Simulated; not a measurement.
A first try at an atomisation energy of CH₄FOSi, SMILES C[Si](O)F, using the DFT code, driven from Python.

`ch4fosi.xyz`
```text
8

C    -0.64510    0.82290   -0.01840
Si   -0.22900   -0.91500    0.10940
O     1.13330   -1.14780    0.97080
F     0.16790   -1.43980   -1.36990
H     0.10680    1.44390   -0.51680
H    -0.89100    1.31980    0.95250
H    -1.56940    0.99400   -0.63230
H     2.01870   -1.13500    0.44890
```

Script `tae_ch4fosi.py`:
```python
'''Atomisation energy of CH4FOSi at the given geometry.'''

from collections import Counter

import dft as az


def total_energy(molecule, charge=0, unpaired=0):
    calc = (
        molecule.calculation()
        .basis('pcseg-2')
        .functional('r2scan0')
    )
    if charge:
        calc = calc.charge(charge)
    if unpaired:
        calc = calc.spin('collinear', total=unpaired)
    return calc.run(threads=1).report['free_energy_ev']


def main() -> None:
    geometry = az.Crystal.molecule_from_extxyz('ch4fosi.xyz')

    # unpaired electrons of the ground-state atoms
    unpaired = {'C': 2, 'Si': 2, 'O': 2, 'F': 1, 'H': 1}
    counts = Counter(site.symbol for site in geometry.cartesian_sites)
    atom_energy = {s: total_energy(az.Crystal.molecule().atom(s, (0, 0, 0)), 0, unpaired[s]) for s in counts}
    whole = total_energy(geometry, 0, 1)
    for s, e in atom_energy.items():
        print(f'{s:2s} x{counts[s]}  {e:14.5f} eV')
    print(f'CH4FOSi: {whole:.5f} eV')
    split = sum(counts[s] * e for s, e in atom_energy.items()) - whole
    print(f'atomisation energy (no zero-point term): {split:.3f} eV, {split / sum(counts.values()):.3f} eV an atom')


if __name__ == '__main__':
    main()
```

```console
$ python tae_ch4fosi.py
Traceback (most recent call last):
  File "tae_ch4fosi.py", line 37, in <module>
    main()
    ~~~~^^
  File "tae_ch4fosi.py", line 27, in main
    atom_energy = {s: total_energy(az.Crystal.molecule().atom(s, (0, 0, 0)), 0, unpaired[s]) for s in counts}
                      ~~~~~~~~~~~~^^^^^^^^^^^^^^^^^^^^^^^^^^^^^^^^^^^^^^^^^^^^^^^^^^^^^^^^^^
  File "tae_ch4fosi.py", line 11, in total_energy
    .basis('pcseg-2')
     ~~~~~^^^^^^^^^^^
  ...
dft.errors.InputError: .basis: cutoff (an energy: a number in eV, or e.g. 30 * az.Ry) is a number, got 'pcseg-2'
$ echo $?
1
```
(Library frames cut from the traceback.)

What is wrong, and how is it mended?

The fault: the basis name must go under gaussian=. Mended:

```diff
--- before
+++ after
@@ -10,3 +10,3 @@
         molecule.calculation()
-        .basis('pcseg-2')
+        .basis(gaussian='pcseg-2')
         .functional('r2scan0')
```

The mended script runs so:

```console
$ python tae_ch4fosi.py
C  x1     -1029.46846 eV
Si x1     -7873.41566 eV
O  x1     -2042.32601 eV
F  x1     -2713.46962 eV
H  x4       -13.60583 eV
CH4FOSi: -13744.13557 eV
atomisation energy (no zero-point term): 31.032 eV, 3.879 eV an atom
```

Total energies depend on the basis set; only differences at equal settings carry meaning. The geometry is a force-field or estimated start, not a minimum of this method, and the basis set is short of its limit. All parts are taken at fixed geometry, without zero-point energy. The run takes the species as open-shell (spin multiplicity 2), which needn't be its ground state. Wall time of the script: 19 s on 1 thread of Arm Neoverse V2, with other jobs on the host, peak memory 0.5 GiB.
